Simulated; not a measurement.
# BaNa2: structure types compared, part 3 of 3

Which of 2 starting structures gives the lowest energy for BaNa2? Each is relaxed alike.

DFT PBE, scalar-relativistic, plane waves, PAW. The steps go on from the part before.

**9. Full relaxation (candidate B)**

input.yaml

```yaml
crystal:
  lattice:
    - [0.0, 3.9692895663, 3.9692895663]
    - [3.9692895663, 0.0, 3.9692895663]
    - [3.9692895663, 3.9692895663, 0.0]
  atoms:
    - { symbol: Na, position: [0.25, 0.25, 0.25] }
    - { symbol: Na, position: [0.75, 0.75, 0.75] }
    - { symbol: Ba, position: [0.0, 0.0, 0.0] }
basis:
  ecutwfc: 420
kpoints:
  mp_grid: { grid: [10, 10, 10] }
hamiltonian:
  xc: pbe
scf:
  occupations: { method: gaussian, width: 0.1 }
output:
  forces: true
  stress: true
  eigenvalues: true
relax:
  adjacent_minimum: "off"
  f_tol: 0.01
  max_steps: 80
  cell: { stress_tol: 0.05 }
```

Run with:

```
$ dft run input.yaml --threads 1 --pin off --max-ram 2560MiB --backend cpu --events-out ev --progress --plain --runs-dir out
```

The log of the run:

```text
Warning: RAYON_NUM_THREADS=1 ignored (pool sized by the plan → 1); use --threads N
Engine: dft, x86_64-unknown-linux-gnu
Pseudopotentials: kind: paw
Pseudopotential: Na, paw, valence charge 9, recommended cutoff 420 eV (normal), Na.paw
Pseudopotential: Ba, paw, valence charge 10, recommended cutoff 420 eV (normal), Ba.paw
Functional definition: PBE
  parameter kappa = 0.804
  parameter beta = 0.06672455060314922
  exchange = pbe_x(kappa = kappa, mu = beta*pi^2/3)
  correlation = pbe_c(beta = beta)
Crystal: 3 atoms, lattice volume = 125.074 Å³
Basis set: ecut = 420 eV, 2421 PW (Γ), exchange–correlation on 80×80×80 points (8 copies of the dense FFT grid, shifted against one another)
Bands: 18, of which v1, the nominal top of the filled ones, is band 14 counted from 1 (13 counted from 0)
Symmetry: 48 space group operations
Space group: Fm-3m (ITA 225), of the structure as read, at distance tolerance 5.0e-5 Å
k-points: 47 of 1000
Non-local potential: Na, projectors of the file, l = 0: 3, l = 1: 2, l = 2: 1
Non-local potential: Ba, projectors of the file, l = 0: 3, l = 1: 2, l = 2: 2, l = 3: 2
PAW form: soft (Blöchl's): semilocal exchange-correlation on the pseudo side does not see the compensation charge
PAW one-centre angular grid: Na, 110 points (default); XC on 64 Gauss nodes
PAW one-centre angular grid: Ba, 194 points (default); XC on 64 Gauss nodes
Initial density: superposition of atomic densities (neutral atoms: chi_scale 0, normalization atom), corrected by the library's trained network
Initial wavefunctions: pseudopotential atomic-orbital guess
Functional: x = pbe(κ = 0.804, μ = 0.2195149727645171), c = pbe(β = 0.06672455060314922)
SCF iter   1: F=—  HF=-8920.974695 eV  |F-HF|=—  |Δ(HF+E_count)|=         —  Δρ=3.03e-3  dr2=2.50e-2  ethr=1.77e-3  ⟨swp⟩=6.5  Hψ=4684  notcnv=0
preconditioner: auto → Kerker (q_TF=auto, 2.126 Å⁻¹)  [metal: Δε(μ)=0.051 eV  Ē_g=2.172 eV  σ=0.100 eV  W_gap=0.28  n_scr=14 (ndim 8)  ℏωp=6.6 eV  f_vac=0.000  D(μ)=3.06/eV (n_scr^D=14)]
SCF iter   2: F=—  HF=-8920.973306 eV  |F-HF|=—  |Δ(HF+E_count)|=   1.39e-3  Δρ=2.16e-3  dr2=1.33e-2  ethr=8.92e-5  ⟨swp⟩=1.3  Hψ=1242  notcnv=0
SCF iter   3: F=—  HF=-8920.972089 eV  |F-HF|=—  |Δ(HF+E_count)|=   1.22e-3  Δρ=7.77e-4  dr2=1.62e-3  ethr=4.75e-5  ⟨swp⟩=2.0  Hψ=957  notcnv=0
SCF iter   4: F=—  HF=-8920.971608 eV  |F-HF|=—  |Δ(HF+E_count)|=   4.82e-4  Δρ=3.08e-4  dr2=1.88e-4  ethr=5.80e-6  ⟨swp⟩=3.0  Hψ=1394  notcnv=0
SCF iter   5: F=—  HF=-8920.971586 eV  |F-HF|=—  |Δ(HF+E_count)|=   2.15e-5  Δρ=1.76e-4  dr2=2.63e-5  ethr=6.70e-7  ⟨swp⟩=2.0  Hψ=1367  notcnv=0
SCF iter   6: F=—  HF=-8920.971575 eV  |F-HF|=—  |Δ(HF+E_count)|=   1.15e-5  Δρ=2.61e-5  dr2=2.80e-6  ethr=9.40e-8  ⟨swp⟩=2.0  Hψ=1501  notcnv=0
SCF iter   7: F=—  HF=-8920.971574 eV  |F-HF|=—  |Δ(HF+E_count)|=   8.99e-8  Δρ=9.22e-6  dr2=2.76e-7  ethr=1.00e-8  ⟨swp⟩=2.2  Hψ=968  notcnv=0
SCF iter   8: F=-8920.971574 eV  HF=-8920.971574 eV  |F-HF|=3.52e-9  |Δ(HF+E_count)|=   1.07e-9  Δρ=3.25e-6  dr2=1.97e-8  ethr=3.57e-10  ⟨swp⟩=5.7  Hψ=3509  notcnv=0
SCF 1 converged in 8 iterations: F = -8920.971574 eV  dr2 = 1.97e-8
relax step   1: F+E_penalty+E_count = -8920.97157447 eV  Δ(F+E_penalty+E_count) = +0.000e0 eV  max|allowed force component| = 2.891e-18 eV/Å  Δτ_max = 0.0000 Å  P = +3.623 GPa  Ω = 125.074 Å³  (8 SCF iters, dr2 threshold 1.00e-7 eV, accepted)
Crystal: 3 atoms, lattice volume = 139.720 Å³
Basis set: ecut = 420 eV, 2733 PW (Γ), exchange–correlation on 80×80×80 points (8 copies of the dense FFT grid, shifted against one another)
Initial density: handed on by an earlier stage of this run
Initial wavefunctions: those handed on with the density
iter 1 solved again at ethr=1.74e-5 eV; its pass at ethr=3.10e-3 eV (dr2=4.88e-3 eV) is discarded
SCF iter   1: F=—  HF=-8921.229209 eV  |F-HF|=—  |Δ(HF+E_count)|=         —  Δρ=1.38e-3  dr2=4.96e-3  ethr=1.74e-5  ⟨swp⟩=2.2  Hψ=6020  notcnv=0
preconditioner: auto → Kerker (q_TF=auto, 2.087 Å⁻¹)  [metal: Δε(μ)=0.024 eV  Ē_g=2.067 eV  σ=0.100 eV  W_gap=0.13  n_scr=14 (ndim 8)  ℏωp=6.3 eV  f_vac=0.000  D(μ)=2.70/eV (n_scr^D=14)]
SCF iter   2: F=—  HF=-8921.228257 eV  |F-HF|=—  |Δ(HF+E_count)|=   9.53e-4  Δρ=9.16e-4  dr2=2.61e-3  ethr=1.74e-5  ⟨swp⟩=1.0  Hψ=855  notcnv=0
SCF iter   3: F=—  HF=-8921.227359 eV  |F-HF|=—  |Δ(HF+E_count)|=   8.98e-4  Δρ=1.92e-4  dr2=1.32e-4  ethr=9.31e-6  ⟨swp⟩=2.9  Hψ=1350  notcnv=0
SCF iter   4: F=—  HF=-8921.227323 eV  |F-HF|=—  |Δ(HF+E_count)|=   3.63e-5  Δρ=5.85e-5  dr2=1.04e-5  ethr=4.71e-7  ⟨swp⟩=2.1  Hψ=1041  notcnv=0
SCF iter   5: F=—  HF=-8921.227323 eV  |F-HF|=—  |Δ(HF+E_count)|=   3.14e-7  Δρ=2.78e-5  dr2=1.09e-6  ethr=3.72e-8  ⟨swp⟩=2.0  Hψ=1486  notcnv=0
SCF iter   6: F=—  HF=-8921.227322 eV  |F-HF|=—  |Δ(HF+E_count)|=   1.72e-7  Δρ=1.26e-5  dr2=3.48e-7  ethr=1.07e-9  ⟨swp⟩=7.4  Hψ=4981  notcnv=0
SCF iter   7: F=-8921.227322 eV  HF=-8921.227322 eV  |F-HF|=4.79e-9  |Δ(HF+E_count)|=   3.90e-8  Δρ=2.97e-6  dr2=5.20e-8  ethr=1.07e-9  ⟨swp⟩=4.0  Hψ=3004  notcnv=0
SCF 2 converged in 7 iterations: F = -8921.227322 eV  dr2 = 5.20e-8
relax step   2: F+E_penalty+E_count = -8921.22732239 eV  Δ(F+E_penalty+E_count) = -2.557e-1 eV  max|allowed force component| = 6.168e-18 eV/Å  Δτ_max = 0.0000 Å  P = +2.078 GPa  Ω = 139.720 Å³  energy of the carried Pulay correction = -1.567e-4 eV  (7 SCF iters, dr2 threshold 3.00e-7 eV, accepted)
Crystal: 3 atoms, lattice volume = 160.353 Å³
Basis set: ecut = 420 eV, 3119 PW (Γ), exchange–correlation on 80×80×80 points (8 copies of the dense FFT grid, shifted against one another)
iter 1 solved again at ethr=1.97e-5 eV; its pass at ethr=3.10e-3 eV (dr2=5.52e-3 eV) is discarded
SCF iter   1: F=—  HF=-8921.398908 eV  |F-HF|=—  |Δ(HF+E_count)|=         —  Δρ=1.33e-3  dr2=5.56e-3  ethr=1.97e-5  ⟨swp⟩=2.5  Hψ=6565  notcnv=0
preconditioner: auto → Kerker (q_TF=auto, 2.040 Å⁻¹)  [metal: Δε(μ)=0.028 eV  Ē_g=1.958 eV  σ=0.100 eV  W_gap=0.16  n_scr=14 (ndim 8)  ℏωp=5.9 eV  f_vac=0.003  D(μ)=2.36/eV (n_scr^D=14)]
SCF iter   2: F=—  HF=-8921.398105 eV  |F-HF|=—  |Δ(HF+E_count)|=   8.03e-4  Δρ=9.08e-4  dr2=3.09e-3  ethr=1.97e-5  ⟨swp⟩=1.0  Hψ=848  notcnv=0
SCF iter   3: F=—  HF=-8921.397226 eV  |F-HF|=—  |Δ(HF+E_count)|=   8.79e-4  Δρ=2.45e-4  dr2=1.49e-4  ethr=1.10e-5  ⟨swp⟩=3.0  Hψ=1443  notcnv=0
SCF iter   4: F=—  HF=-8921.397229 eV  |F-HF|=—  |Δ(HF+E_count)|=   3.07e-6  Δρ=2.24e-4  dr2=5.40e-5  ethr=5.34e-7  ⟨swp⟩=2.9  Hψ=1553  notcnv=0
SCF iter   5: F=—  HF=-8921.397196 eV  |F-HF|=—  |Δ(HF+E_count)|=   3.33e-5  Δρ=6.77e-5  dr2=8.32e-6  ethr=1.93e-7  ⟨swp⟩=2.6  Hψ=1546  notcnv=0
SCF iter   6: F=—  HF=-8921.397193 eV  |F-HF|=—  |Δ(HF+E_count)|=   3.24e-6  Δρ=9.36e-6  dr2=3.28e-7  ethr=2.97e-8  ⟨swp⟩=2.6  Hψ=1811  notcnv=0
SCF iter   7: F=-8921.397193 eV  HF=-8921.397193 eV  |F-HF|=2.89e-8  |Δ(HF+E_count)|=   1.29e-7  Δρ=6.40e-6  dr2=1.02e-7  ethr=1.07e-9  ⟨swp⟩=7.8  Hψ=4982  notcnv=0
SCF 3 converged in 7 iterations: F = -8921.397193 eV  dr2 = 1.02e-7
relax step   3: F+E_penalty+E_count = -8921.39719266 eV  Δ(F+E_penalty+E_count) = -1.699e-1 eV  max|allowed force component| = 2.217e-18 eV/Å  Δτ_max = 0.0000 Å  P = +0.673 GPa  Ω = 160.353 Å³  energy of the carried Pulay correction = -3.504e-4 eV  (7 SCF iters, dr2 threshold 3.00e-7 eV, accepted)
[... 10 lines left out ...]
relax step   4: F+E_penalty+E_count = -8921.42467710 eV  Δ(F+E_penalty+E_count) = -2.748e-2 eV  max|allowed force component| = 8.553e-19 eV/Å  Δτ_max = 0.0000 Å  P = +0.072 GPa  Ω = 172.521 Å³  energy of the carried Pulay correction = -4.523e-4 eV  (5 SCF iters, dr2 threshold 3.00e-7 eV, accepted)
[... 9 lines left out ...]
relax step   5: F+E_penalty+E_count = -8921.42502205 eV  Δ(F+E_penalty+E_count) = -3.449e-4 eV  max|allowed force component| = 4.819e-19 eV/Å  Δτ_max = 0.0000 Å  P = +0.001 GPa  Ω = 174.104 Å³  energy of the carried Pulay correction = -4.650e-4 eV  (4 SCF iters, dr2 threshold 1.29e-8 eV, accepted)
[... 13 lines left out ...]
relax step   6: F+E_penalty+E_count = -8921.43910495 eV  Δ(F+E_penalty+E_count) = -1.408e-2 eV  max|allowed force component| = 2.409e-19 eV/Å  Δτ_max = 0.0000 Å  P = +0.179 GPa  Ω = 174.104 Å³  stress off target by 1.79e-1 GPa  SCF on the basis re-selected at this cell (its energy is not comparable with the rows above)  (8 SCF iters)
[... 10 lines left out ...]
relax step   7: F+E_penalty+E_count = -8921.44180169 eV  Δ(F+E_penalty+E_count) = -2.697e-3 eV  max|allowed force component| = 2.409e-19 eV/Å  Δτ_max = 0.0000 Å  P = +0.063 GPa  Ω = 177.740 Å³  energy of the carried Pulay correction = -3.400e-5 eV  (5 SCF iters, dr2 threshold 8.05e-8 eV, accepted)
[... 9 lines left out ...]
relax step   8: F+E_penalty+E_count = -8921.44218186 eV  Δ(F+E_penalty+E_count) = -3.802e-4 eV  max|allowed force component| = 3.855e-19 eV/Å  Δτ_max = 0.0000 Å  P = +0.010 GPa  Ω = 179.529 Å³  energy of the carried Pulay correction = -5.686e-5 eV  (5 SCF iters, dr2 threshold 9.92e-9 eV, accepted)
iter 1 solved again at ethr=2.94e-7 eV; its pass at ethr=3.10e-3 eV (dr2=8.23e-5 eV) is discarded
SCF iter   1: F=—  HF=-8921.439308 eV  |F-HF|=—  |Δ(HF+E_count)|=         —  Δρ=2.04e-4  dr2=8.43e-6  ethr=2.94e-7  ⟨swp⟩=3.2  Hψ=7127  notcnv=0
preconditioner: auto → LDOS  [metal: Δε(μ)=0.013 eV  Ē_g=1.846 eV  σ=0.100 eV  W_gap=0.08  n_scr=26 (ndim 8)  ℏωp=5.5 eV  f_vac=0.020  D(μ)=2.19/eV (n_scr^D=14)  β→1.0]
SCF iter   2: F=—  HF=-8921.442180 eV  |F-HF|=—  |Δ(HF+E_count)|=   2.87e-3  Δρ=1.61e-5  dr2=2.24e-6  ethr=3.01e-8  ⟨swp⟩=3.3  Hψ=1207  notcnv=0
SCF iter   3: F=—  HF=-8921.442207 eV  |F-HF|=—  |Δ(HF+E_count)|=   2.77e-5  Δρ=1.33e-5  dr2=8.46e-7  ethr=8.01e-9  ⟨swp⟩=1.2  Hψ=856  notcnv=0
SCF iter   4: F=—  HF=-8921.442212 eV  |F-HF|=—  |Δ(HF+E_count)|=   4.92e-6  Δρ=2.80e-6  dr2=4.28e-8  ethr=3.02e-9  ⟨swp⟩=2.0  Hψ=943  notcnv=0
SCF iter   5: F=—  HF=-8921.442212 eV  |F-HF|=—  |Δ(HF+E_count)|=   5.17e-8  Δρ=8.95e-7  dr2=1.08e-9  ethr=1.53e-10  ⟨swp⟩=2.1  Hψ=979  notcnv=0
SCF iter   6: F=—  HF=-8921.442212 eV  |F-HF|=—  |Δ(HF+E_count)|=  4.33e-10  Δρ=2.01e-7  dr2=2.76e-10  ethr=3.84e-12  ⟨swp⟩=2.0  Hψ=1513  notcnv=0
SCF iter   7: F=-8921.442212 eV  HF=-8921.442212 eV  |F-HF|=0.00e0  |Δ(HF+E_count)|=  2.18e-11  Δρ=5.58e-8  dr2=2.16e-11  ethr=1.00e-12  ⟨swp⟩=5.0  Hψ=3908  notcnv=0
SCF 9 converged in 7 iterations: F = -8921.442212 eV  dr2 = 2.16e-11
relax step   9: F+E_penalty+E_count = -8921.44221242 eV  Δ(F+E_penalty+E_count) = -3.056e-5 eV  max|allowed force component| = 3.373e-19 eV/Å  Δτ_max = 0.0000 Å  P = +0.008 GPa  Ω = 179.529 Å³  stress off target by 7.99e-3 GPa  SCF on the basis re-selected at this cell (its energy is not comparable with the rows above)  (7 SCF iters)
basis re-selected at this cell: Δ(F+E_penalty+E_count) = -3.056e-5 eV, ΔP = -0.002 GPa vs the last step (what re-selecting the basis moved, of the pressure what is left beyond the Pulay correction that the steps carried, after the strain that the cell walked since its last selection, with what the two solves' SCF thresholds leave and, on support functions, any second-order correction that the steps lacked; it is no measure of the basis error at this ecutwfc). This SCF's stress stands 7.99e-3 GPa from its target on what of the cell is left free (relax.cell.stress_tol is 5.00e-2 GPa) and its largest allowed force component is 3.37e-19 eV/Å (relax.f_tol is 1.00e-2 eV/Å): within both
SCF converged after 7 iterations
Free energy (F): -8921.442212 eV
Harris-Foulkes:  -8921.442212 eV  (|F-HF|=0.00e0)
Internal energy: -8921.431199 eV  (E = F + TS)
E sigma→0 (E₀):  -8921.436706 eV
Entropy (-TS):   -0.011013 eV (-3.671 meV/atom)
Fermi energy:    2.127024 eV
--- Per-component energies (eV) ---
  E_band       = -600.585795
  E_kinetic    = 405.723160
  E_local      = -3613.357543  (includes V_loc(G=0)·N_el)
  E_nonlocal   = 287.173257
  E_hartree    = 1333.082956
  E_xc         = -242.104378
  E_vxc        = -230.600611  (∫ρ·V_xc dr)
  E_paw        = -5752.106518  (= ΣΔE_a)
  E_vpaw       = -115.690030  (= ΣTr[D̂ρ^β])
  E_aug_tail   = -0.000071  (compensation charges beyond the density's cutoff)
  E_ewald      = -1339.842063
  E_smearing   = -0.011013  (= −TS)
  E_closure    = 0.000000  (closes the sum)
  Σ components = -8921.442212   (vs F -8921.442212, Δ=0.00e0)
--- Forces (eV/Å), atoms counted from 1 ---
  atom   1  Na     0.00000000     0.00000000     0.00000000
  atom   2  Na    -0.00000000    -0.00000000    -0.00000000
  atom   3  Ba    -0.00000000     0.00000000    -0.00000000
  max |Σ_I F_I| component: 2.89e-19 eV/Å
--- Stress (GPa, compression-positive) ---
        0.007989       0.000000       0.000000
        0.000000       0.007989       0.000000
        0.000000       0.000000       0.007989
  P = ⅓ Tr σ = 0.0080 GPa (0.080 kbar)
--- Band table (eV; the first three rows and the last of 47) ---
  k-point 0: bands = ["-50.7336", "-50.7335", "-27.4981", "-22.6601", "-22.6601", "-22.6601", "-22.6580", "-22.6580", "-22.6580", "-12.6407", "-12.6407", "-12.6407", "-0.4063", "2.7100", "2.7100", "2.7100", "3.6273", "3.6273"]
  k-point 1: bands = ["-50.7336", "-50.7335", "-27.4981", "-22.6601", "-22.6601", "-22.6601", "-22.6581", "-22.6581", "-22.6581", "-12.6417", "-12.6408", "-12.6408", "-0.3402", "2.6056", "2.7401", "2.7401", "3.5945", "3.5945"]
  k-point 2: bands = ["-50.7336", "-50.7335", "-27.4981", "-22.6599", "-22.6599", "-22.6599", "-22.6582", "-22.6582", "-22.6582", "-12.6442", "-12.6412", "-12.6412", "-0.1469", "2.3535", "2.8082", "2.8082", "3.5519", "3.5519"]
  k-point 46: bands = ["-50.7336", "-50.7336", "-27.4980", "-22.6605", "-22.6603", "-22.6595", "-22.6587", "-22.6577", "-22.6576", "-12.6487", "-12.6466", "-12.6443", "1.6931", "1.7661", "1.8673", "2.3004", "3.7606", "3.8609"]
--- Relaxed structure (7 steps of the walk, 7 accepted, 2 SCFs on fresh bases) ---
  F+E_penalty+E_count = -8921.44221242 eV   max|allowed force component| = 3.373e-19 eV/Å   (the final SCF, on the basis selected at the relaxed cell)
  cell:  # Å, volume = 179.5292 Å³
    - [-2.611376936853794e-34, 4.477494483144163, 4.477494483144163]
    - [4.477494483144163, -3.1209166001537445e-34, 4.477494483144163]
    - [4.477494483144163, 4.477494483144163, -1.8343339318424123e-33]
  atoms:
    - { symbol: Na, position: [0.25, 0.25, 0.25] }
    - { symbol: Na, position: [0.7499999999999999, 0.7499999999999999, 0.7499999999999999] }
    - { symbol: Ba, position: [-1.1193121299647912e-34, 1.6489551066457863e-34, 3.605293003085104e-35] }
```

It took 57 s on 1 thread of Intel Xeon Platinum 8488C (Sapphire Rapids), shared host; peak memory 0.54 GiB.

Relaxation path:

```
step  energy from step 1 (eV/cell)  largest force component (eV/Å)  pressure (GPa)  volume (Å³)
   1                        0.0000                          0.0000            3.62       125.07
   2                       -0.2557                          0.0000            2.08       139.72
   3                       -0.4256                          0.0000            0.67       160.35
   4                       -0.4531                          0.0000            0.07       172.52
   5                       -0.4534                          0.0000            0.00       174.10
   6                       -0.4675                          0.0000            0.18       174.10
   7                       -0.4702                          0.0000            0.06       177.74
   8                       -0.4706                          0.0000            0.01       179.53
   9                       -0.4706                          0.0000            0.01       179.53
```

Step 1 is the start. Steps 6, 9 each repeat the geometry before them on a plane-wave basis chosen anew, so the energy can jump there without any move.

Lengths and angles in the start's conventional setting:

|  | before | after | change |
| --- | --- | --- | --- |
| a (Å) | 7.939 | 8.955 | +12.8 % |
| b (Å) | 7.939 | 8.955 | +12.8 % |
| c (Å) | 7.939 | 8.955 | +12.8 % |
| volume (Å³/atom) | 41.69 | 59.84 | +43.5 % |
| shortest distance (Å) | 3.438 | 3.878 | +12.8 % |
| space group (0.01 Å) | Fm-3m | Fm-3m | same |

Forces and stress were held to the start's 48 operations: a distortion of lower symmetry was not tested.

**10. Second relaxation (candidate B)**

input.yaml, as its differences from that of step 9:

```diff
@@ -2,5 +2,5 @@
   lattice:
-    - [0.0, 3.9692895663, 3.9692895663]
-    - [3.9692895663, 0.0, 3.9692895663]
-    - [3.9692895663, 3.9692895663, 0.0]
+    - [0.0, 4.4774944831, 4.4774944831]
+    - [4.4774944831, 0.0, 4.4774944831]
+    - [4.4774944831, 4.4774944831, 0.0]
   atoms:
```

Run with:

```
$ dft run input.yaml --threads 1 --pin off --max-ram 2560MiB --backend cpu --events-out ev --progress --plain --runs-dir out
```

The log of the run, cut to the lines that bear on the results:

```text
Warning: RAYON_NUM_THREADS=1 ignored (pool sized by the plan → 1); use --threads N
[...]
[... 4 set-up lines as earlier in the session ...]
[...]
Crystal: 3 atoms, lattice volume = 179.529 Å³
[...]
--- Relaxed structure (1 steps of the walk, 1 accepted, 1 SCFs on fresh bases) ---
  F+E_penalty+E_count = -8921.44221242 eV   max|allowed force component| = 1.446e-19 eV/Å   (the final SCF, on the basis selected at the relaxed cell)
  cell:  # Å, volume = 179.5292 Å³
    - [0.0, 4.4774944831, 4.4774944831]
    - [4.4774944831, 0.0, 4.4774944831]
    - [4.4774944831, 4.4774944831, 0.0]
  atoms:
    - { symbol: Na, position: [0.25, 0.25, 0.25] }
    - { symbol: Na, position: [0.7500000000000001, 0.7500000000000001, 0.7500000000000001] }
    - { symbol: Ba, position: [0.0, 0.0, 0.0] }
```

Run time: 16 s. Hardware: 1 thread of Intel Xeon Platinum 8488C (Sapphire Rapids), shared host; peak memory 0.53 GiB.

The steps of the relaxation:

```csv
step,energy from step 1 (eV/cell),largest force component (eV/Å),pressure (GPa),volume (Å³)
1,0.0000,0.0000,0.01,179.53
2,0.0000,0.0000,0.01,179.53
```

Step 1 is the start. Step 2 repeats the geometry before it on a plane-wave basis chosen anew for that cell, so its energy need not be comparable with the rows above.

Lengths and angles in the start's conventional setting:

|  | before | after | change |
| --- | --- | --- | --- |
| a (Å) | 8.955 | 8.955 | 0.0 % |
| b (Å) | 8.955 | 8.955 | 0.0 % |
| c (Å) | 8.955 | 8.955 | 0.0 % |
| volume (Å³/atom) | 59.84 | 59.84 | 0.0 % |
| shortest distance (Å) | 3.878 | 3.878 | 0.0 % |
| space group (0.01 Å) | Fm-3m | Fm-3m | same |

Forces and stress were held to the start's 48 operations: a distortion of lower symmetry was not tested.

**11. Changing settings: mp_grid.grid [7, 7, 7], occupations.method tetrahedron_uncorrected, dr2_threshold 1.0e-11, width left out**

input.yaml

```yaml
crystal:
  lattice:
    - [0.0, 4.4774944831, 4.4774944831]
    - [4.4774944831, 0.0, 4.4774944831]
    - [4.4774944831, 4.4774944831, 0.0]
  atoms:
    - { symbol: Na, position: [0.25, 0.25, 0.25] }
    - { symbol: Na, position: [0.75, 0.75, 0.75] }
    - { symbol: Ba, position: [0.0, 0.0, 0.0] }
basis:
  ecutwfc: 420
kpoints:
  mp_grid: { grid: [7, 7, 7] }
hamiltonian:
  xc: pbe
scf:
  occupations: { method: tetrahedron_uncorrected }
  convergence: { dr2_threshold: 1.0e-11 }
output:
  forces: true
  eigenvalues: true
  stress: true
```

Run with:

```
$ dft run input.yaml --threads 1 --pin off --max-ram 2560MiB --backend cpu --events-out ev --progress --plain --runs-dir out
```

The log of the run, cut to the lines that bear on the results:

```text
Warning: RAYON_NUM_THREADS=1 ignored (pool sized by the plan → 1); use --threads N
[...]
[... 4 set-up lines as earlier in the session ...]
[...]
Crystal: 3 atoms, lattice volume = 179.529 Å³
[...]
  atom   3  Ba    -0.00000000     0.00000000    -0.00000000
[...]
--- Stress (GPa, compression-positive) ---
        0.012107       0.000000      -0.000000
        0.000000       0.012107      -0.000000
        0.000000      -0.000000       0.012107
  P = ⅓ Tr σ = 0.0121 GPa (0.121 kbar)
--- Band table (eV; the first three rows and the last of 20) ---
  k-point 0: bands = ["-50.7310", "-50.7309", "-27.4821", "-22.6575", "-22.6575", "-22.6575", "-22.6554", "-22.6554", "-22.6554", "-12.6259", "-12.6259", "-12.6259", "-0.4042", "2.7154", "2.7154", "2.7154", "3.6355", "3.6355"]
[...]
```

Run time: 3.8 s. Hardware: 1 thread of Intel Xeon Platinum 8488C (Sapphire Rapids), shared host; peak memory 0.44 GiB.

| run | ending | energy change | pressure (GPa) | gap (eV) | force (eV/Å) | cycles | time |
| --- | --- | --- | --- | --- | --- | --- | --- |
| step 10 | converged | 0 | 0.0 | 0.00 | 0.00 | - | 16 s |
| variant | converged | +9.7 meV/atom (σ→0) | 0.0 | 0.00 | 0.00 | 11 | 3.8 s |

Changing the k-point mesh, smearing and convergence setting moves the energy by +9.7 meV/atom (σ→0 values). More than one kind of setting changed, and this run alone doesn't tell their shares apart. These settings are too coarse to quote as the system's properties.

**12. Results**

The summary covers parts 1 to 3.

Formation energies count from the elements, computed with the same settings in runs not shown here.

```
candidate                                    start  space group at the end  atoms  volume (Å³/atom)  energy above the lowest (meV/atom)  gap on the mesh (eV)  formation energy (eV/atom)
        A  cubic Laves (C15) type (Fd-3m, No. 227)                   Fd-3m      6             45.57                                 0.0                  0.00                      -0.013
        B           fluorite type (Fm-3m, No. 225)                   Fm-3m      3             59.84                               324.7                  0.00                      +0.311
```

**Reading.** The lowest is A, in Fd-3m; B follows 325 meV/atom higher. Other structures, not tried here, may lie lower. With -0.01 eV/atom the lowest lies under the elements, which doesn't yet make it stable against other compounds of them.
